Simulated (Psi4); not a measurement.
# One shape, several levels: doublet [GeCl2]+

Aim: a comparison of 6 runs (UHF/3-21G, UB3LYP/6-31G*, U-wB97X-V/aug-cc-pVDZ, UDSD-PBEP86/aug-cc-pVDZ, UMP3/aug-cc-pVDZ) of doublet [GeCl2]+. 

Program for the calculation: Psi4 1.11.

11 further runs of the same task are left out: 7 that didn't finish, 4 set aside as unsound or not needed.

### 1 The molecule

[GeCl2]+ has 3 atoms, charge +1, and is taken as a doublet. As SMILES of the parent species, `Cl[Ge]Cl`. The coordinates come from a PBE0-D4/def2-TZVP relaxation. That shape belongs to the parent species and isn't relaxed for this state.

Bond lengths: Cl1–Ge2 2.182 Å, Ge2–Cl3 2.182 Å. Angles: Cl1–Ge2–Cl3 100.0°.

### 2 A single-point energy at UHF/3-21G (run 1)

job.inp reads:

```
memory 2200 MB

molecule {
  1 2
  Cl    -0.065420    -1.681680     0.422740
  Ge    -0.421210     0.067170    -0.832020
  Cl     0.486630     1.614500     0.409270
  symmetry c1
  no_reorient
  no_com
}

set basis 3-21G
set reference uhf
set puream true
set e_convergence 1e-09
set d_convergence 1e-08
set scf_type pk
set maxiter 100

e, wfn = energy('scf', return_wfn=True)
oeprop(wfn, 'MAYER_INDICES', 'DIPOLE', 'MULLIKEN_CHARGES', title='SCF')
```

The run is started by

```sh
$ psi4 -n 1 job.inp job.out
```

job.out:

```text
[...]
  Running in c1 symmetry.
[...]
  Nuclear repulsion =  309.669447877201549
[...]
  Multiplicity = 2
[...]
  Nalpha       = 33
  Nbeta        = 32
[...]
    Number of basis functions: 48
[...]
   @UHF iter   1: -2979.37535541794159   -3.86812e+00   1.46052e-02 DIIS/ADIIS
[...]
   @UHF iter  15: -2979.65304783567808   -2.27374e-12   2.57355e-09 DIIS
[...]
   @S^2 Observed:                7.835289992E-01
[...]
  @UHF Final Energy: -2979.65304783567808
   => Energetics <=
    Nuclear Repulsion Energy =            309.6694478772015486
    One-Electron Energy =               -4748.6449788689369598
    Two-Electron Energy =                1459.3224831560576149
    Total Energy =                      -2979.6530478356780804
  UHF NO Occupations:
  HONO-2 :   31  A 1.9918596
  HONO-1 :   32  A 1.9914614
[...]
 Multipole Moments:
 ------------------------------------------------------------------------------------
     Multipole            Electronic (a.u.)      Nuclear  (a.u.)        Total (a.u.)
 ------------------------------------------------------------------------------------
 L = 1.  Multiply by 2.5417464519 to convert [e a0] to [Debye]
 Dipole X            :         10.9532772          -11.9395731           -0.9862959
 Dipole Y            :         -1.7464131            1.9036723            0.1572592
 Dipole Z            :         21.6364408          -23.5846702           -1.9482294
 Magnitude           :                                                    2.1893168
[...]
  Mulliken Charges: (a.u.)
   Center  Symbol    Alpha    Beta     Spin     Total
       1    CL     8.73454  8.45725  0.27728 -0.19179
       2    GE    15.53097 15.08542  0.44555  1.38361
       3    CL     8.73450  8.45732  0.27717 -0.19182
   Total alpha = 33.00000, Total beta = 32.00000, Total charge =  1.00000
  Mayer Bond Indices:
  Total Bond Index:
  Irrep: 1 Size: 3 x 3
[...]
```

Run time: 5.1 s. Hardware: 1 thread of Intel Xeon at 2.50GHz (Skylake/Cascade Lake), shared host; peak memory 0.2 GiB.

### 3 Energy and gradient at UB3LYP/6-31G(d) (spherical functions) (run 2)

job.py reads:

```python
import psi4

psi4.set_memory(2200000000)
psi4.set_num_threads(1)
psi4.set_output_file('psi4.out', False)

m = psi4.geometry("""
1 2
Cl
Ge 1 2.181625
Cl 2 2.18156 1 99.98869
symmetry c1
no_reorient
no_com
""")

psi4.set_options({
    'basis': '6-31G*',
    'reference': 'uks',
    'puream': True,
    'e_convergence': 1e-09,
    'd_convergence': 1e-08,
    'scf_type': 'pk',
    'dft_radial_points': 99,
    'dft_spherical_points': 590,
    'maxiter': 100,
})

e_tot = psi4.gradient("b3lyp")
print('gradient / Eh bohr^-1')
print(e_tot.np.round(6))
```

The run is started by

```sh
$ python job.py
```

psi4.out:

```text
[...]
  Running in c1 symmetry.
[...]
  Nuclear repulsion =  309.669421172529837
[...]
  Multiplicity = 2
[...]
  Nalpha       = 33
  Nbeta        = 32
[...]
    Number of basis functions: 68
[...]
   @UKS iter   1: -2995.49100349795026   -1.80693e+00   3.91871e-02 DIIS/ADIIS
[...]
   @UKS iter  14: -2996.85884575475438   -3.18323e-12   5.60274e-09 DIIS
[...]
   @S^2 Observed:                7.566178762E-01
[...]
  @UKS Final Energy: -2996.85884575475438
   => Energetics <=
    Nuclear Repulsion Energy =            309.6694211725298373
    One-Electron Energy =               -4764.5256400076723367
    Two-Electron Energy =                1566.8512571354192460
    DFT Exchange-Correlation Energy =    -108.8538840550314433
    Empirical Dispersion Energy =           0.0000000000000000
    VV10 Nonlocal Energy =                  0.0000000000000000
    Total Energy =                      -2996.8588457547543840
[...]
 Multipole Moments:
 ------------------------------------------------------------------------------------
     Multipole            Electronic (a.u.)      Nuclear  (a.u.)        Total (a.u.)
 ------------------------------------------------------------------------------------
 L = 1.  Multiply by 2.5417464519 to convert [e a0] to [Debye]
 Dipole X            :         -4.4803763            3.8850211           -0.5953552
 Dipole Y            :         -3.7604131            3.2606908           -0.4997223
 Dipole Z            :          0.0000000            0.0000000            0.0000000
 Magnitude           :                                                    0.7772839
[...]
  -Total Gradient:
     Atom            X                  Y                   Z
    ------   -----------------  -----------------  -----------------
       1        0.010944896842     0.009852892705    -0.000000000000
       2       -0.022538869449    -0.018927970704     0.000000000001
       3        0.011590669037     0.009072293288     0.000000000000
[...]
```

Standard output:

```text
gradient / Eh bohr^-1
[[ 0.010945  0.009853 -0.      ]
 [-0.022539 -0.018928  0.      ]
 [ 0.011591  0.009072  0.      ]]
```

It took 35 s on 1 thread of Intel Xeon at 2.50GHz (Skylake/Cascade Lake), shared host; peak memory 0.49 GiB.

### 4 A single-point energy at UB3LYP/6-31G(d) (Cartesian functions) (run 3)

cl2ge.in reads:

```
memory 2.2 GB

molecule {
  1 2
  Cl    -0.065420    -1.681680     0.422740
  Ge    -0.421210     0.067170    -0.832020
  Cl     0.486630     1.614500     0.409270
  symmetry c1
  no_reorient
  no_com
}

set {
  basis                6-31G*
  reference            uks
  puream               false
  e_convergence        1e-09
  d_convergence        1e-08
  scf_type             pk
  dft_radial_points    99
  dft_spherical_points 590
  maxiter              100
}

result, w = energy('b3lyp', return_wfn=True)
oeprop(w, 'QUADRUPOLE', 'MULLIKEN_CHARGES', 'LOWDIN_CHARGES')
print_variables()
```

The run is started by

```sh
$ psi4 cl2ge.in cl2ge.out -n 1
```

cl2ge.out:

```text
[...]
  Running in c1 symmetry.
[...]
  Nuclear repulsion =  309.669447877201549
[...]
  Multiplicity = 2
[...]
  Nalpha       = 33
  Nbeta        = 32
[...]
    Number of basis functions: 73
[...]
   @UKS iter   1: -2995.37207041568581   -1.65208e+00   3.96504e-02 ADIIS/DIIS
[...]
   @UKS iter  14: -2996.87094757845580   -1.13687e-11   8.10314e-09 DIIS
[...]
   @S^2 Observed:                7.565544422E-01
[...]
  @UKS Final Energy: -2996.87094757845580
   => Energetics <=
    Nuclear Repulsion Energy =            309.6694478772015486
    One-Electron Energy =               -4764.4954416438722546
    Two-Electron Energy =                1566.7702844230859682
    DFT Exchange-Correlation Energy =    -108.8152382348713161
    Empirical Dispersion Energy =           0.0000000000000000
    VV10 Nonlocal Energy =                  0.0000000000000000
    Total Energy =                      -2996.8709475784557981
[...]
 Multipole Moments:
 ------------------------------------------------------------------------------------
     Multipole            Electronic (a.u.)      Nuclear  (a.u.)        Total (a.u.)
 ------------------------------------------------------------------------------------
 L = 1.  Multiply by 2.5417464519 to convert [e a0] to [Debye]
 Dipole X            :         11.3696039          -11.9395731           -0.5699692
 Dipole Y            :         -1.8127497            1.9036723            0.0909226
 Dipole Z            :         22.4587926          -23.5846702           -1.1258776
 Magnitude           :                                                    1.2652005
 L = 2.  Multiply by 1.3450342976 to convert [e a0^2] to [Debye ang]
 Quadrupole XX       :        -61.1601599           34.9102895          -26.2498703
 Quadrupole XY       :        -50.8685206           51.1418917            0.2733712
[...]
  Mulliken Charges: (a.u.)
   Center  Symbol    Alpha    Beta     Spin     Total
       1    CL     8.58556  8.27345  0.31211  0.14100
       2    GE    15.82893 15.45308  0.37586  0.71799
       3    CL     8.58551  8.27347  0.31204  0.14102
   Total alpha = 33.00000, Total beta = 32.00000, Total charge =  1.00000
  Lowdin Charges: (a.u.)
   Center  Symbol    Alpha    Beta     Spin     Total
       1    CL     8.56620  8.25822  0.30798  0.17559
       2    GE    15.86670 15.48325  0.38345  0.65005
       3    CL     8.56711  8.25854  0.30857  0.17436
[...]
```

It took 26 s on 1 thread of Intel Xeon at 2.50GHz (Skylake/Cascade Lake), shared host; peak memory 0.53 GiB.

Runs 4 to 5 aren't shown in full; the table further down has their settings and results.

### 5 A single-point energy at UMP3/aug-cc-pVDZ (run 6)

run.py reads:

```python
import psi4

psi4.set_memory(2200000000)
psi4.set_num_threads(1)
psi4.set_output_file('psi4.out', False)

mol = psi4.geometry("""
1 2
Cl    -0.065420    -1.681680     0.422740
Ge    -0.421210     0.067170    -0.832020
Cl     0.486630     1.614500     0.409270
units angstrom
symmetry c1
""")

options = {'basis': 'aug-cc-pVDZ', 'reference': 'uhf', 'puream': True, 'e_convergence': 1e-09, 'd_convergence': 1e-08, 'scf_type': 'pk', 'num_frozen_docc': 19, 'maxiter': 100, 'mp_type': 'conv'}
psi4.set_options(options)

e_tot, wfn = psi4.energy("mp3", return_wfn=True)
print(f'total energy {e_tot:.8f} hartree = {e_tot * 27.211386:.5f} eV')
```

The run is started by

```sh
$ python run.py
```

psi4.out:

```text
[...]
  Running in c1 symmetry.
[...]
  Nuclear repulsion =  309.669447877201605
[...]
  Multiplicity = 2
[...]
  Nalpha       = 33
  Nbeta        = 32
[...]
    Number of basis functions: 90
[...]
   @UHF iter   1: -2993.61674372111565   -3.87738e+00   1.12243e-02 DIIS/ADIIS
[...]
   @UHF iter  16: -2994.08283024441971   -4.54747e-13   3.11023e-09 DIIS
[...]
   @S^2 Observed:                7.890265953E-01
[...]
    Orbital Energies [Eh]
    ---------------------
    Alpha Occupied:
       1A   -405.669768     2A   -105.085843     3A   -105.085843
       4A    -52.566368     5A    -46.655048     6A    -46.654809
       7A    -46.653125     8A    -10.809528     9A    -10.809523
      10A     -8.282701    11A     -8.282699    12A     -8.272437
      13A     -8.272435    14A     -8.272266    15A     -8.272265
      16A     -7.582696    17A     -5.555877    18A     -5.554749
      19A     -5.549114    20A     -2.022690    21A     -2.020754
      22A     -2.018553    23A     -2.017997    24A     -2.014478
      25A     -1.351316    26A     -1.323096    27A     -0.937179
      28A     -0.779471    29A     -0.741653    30A     -0.717974
      31A     -0.689790    32A     -0.678730    33A     -0.678470
[...]
  @UHF Final Energy: -2994.08283024441971
   => Energetics <=
    Nuclear Repulsion Energy =            309.6694478772016055
    One-Electron Energy =               -4764.7564950726873576
    Two-Electron Energy =                1461.0042169510661552
    Total Energy =                      -2994.0828302444197107
  UHF NO Occupations:
  HONO-2 :   31  A 1.9908374
  HONO-1 :   32  A 1.9904154
[...]
 Multipole Moments:
 ------------------------------------------------------------------------------------
     Multipole            Electronic (a.u.)      Nuclear  (a.u.)        Total (a.u.)
 ------------------------------------------------------------------------------------
 L = 1.  Multiply by 2.5417464519 to convert [e a0] to [Debye]
 Dipole X            :          6.2083446           -5.0586256            1.1497190
 Dipole Y            :          0.4522740           -0.3685023            0.0837718
 Dipole Z            :          0.0000000           -0.0000000            0.0000000
 Magnitude           :                                                    1.1527669
[...]
	SCS-MP2 Total Energy (a.u.)        : -2994.43340475523019
	SOS-MP2 Total Energy (a.u.)        : -2994.42612611952336
[...]
	SOS-PI-MP2 Total Energy (a.u.)     : -2994.45253349453105
[...]
	MP2 Total Energy (a.u.)            : -2994.44796202664384
[...]
	SCS-MP3 Total Energy (a.u.)        : -2994.44029564455332
[...]
	MP3 Total Energy (a.u.)            : -2994.47552558393681
[...]
```

On the terminal:

```text
total energy -2994.47552558 hartree = -81483.82939 eV
```

It took 3.4 min on 1 thread of Intel Xeon at 2.50GHz (Skylake/Cascade Lake), shared host; peak memory 0.56 GiB.

### 6 Overview of the runs

```csv
run,level,task,integration grid,energy (Eh),HOMO energy (eV),LUMO energy (eV),⟨S²⟩,wall time
1,UHF/3-21G,energy,–,-2979.653048,-18.49,-9.34,0.784,5.1 s
2,UB3LYP/6-31G* (spherical functions),gradient,99 radial × 590 angular,-2996.858846,-14.83,-12.84,0.757,35 s
3,UB3LYP/6-31G* (Cartesian functions),energy,99 radial × 590 angular,-2996.870948,-14.83,-12.83,0.757,26 s
4,U-wB97X-V/aug-cc-pVDZ,energy,99 radial × 590 angular,-2996.755698,-17.42,-10.66,0.764,5.9 min
5,UDSD-PBEP86/aug-cc-pVDZ (density fitting for correlation),energy,99 radial × 590 angular,-2995.545637,-17.11,-10.43,0.777,2.3 min
6,UMP3/aug-cc-pVDZ,energy,–,-2994.475526,-18.21,-8.85,0.789,3.4 min
```

### 7 Outcome

| quantity | value |
| --- | --- |
| run 6: total energy | -2994.47553 Eh |
| run 6: HOMO energy (Hartree–Fock orbitals) (highest over α and β) | -18.21 eV |
| run 6: LUMO energy (Hartree–Fock orbitals) (lowest over α and β) | -8.85 eV |
| run 6: correlation energy (19 core orbitals frozen) | -392.7 mEh |
| run 6: ⟨S²⟩ of the reference determinant | 0.789 |

**Reading.** Totals of different functionals can't be ranked against each other. All runs together took 13 min, the longest 5.9 min.
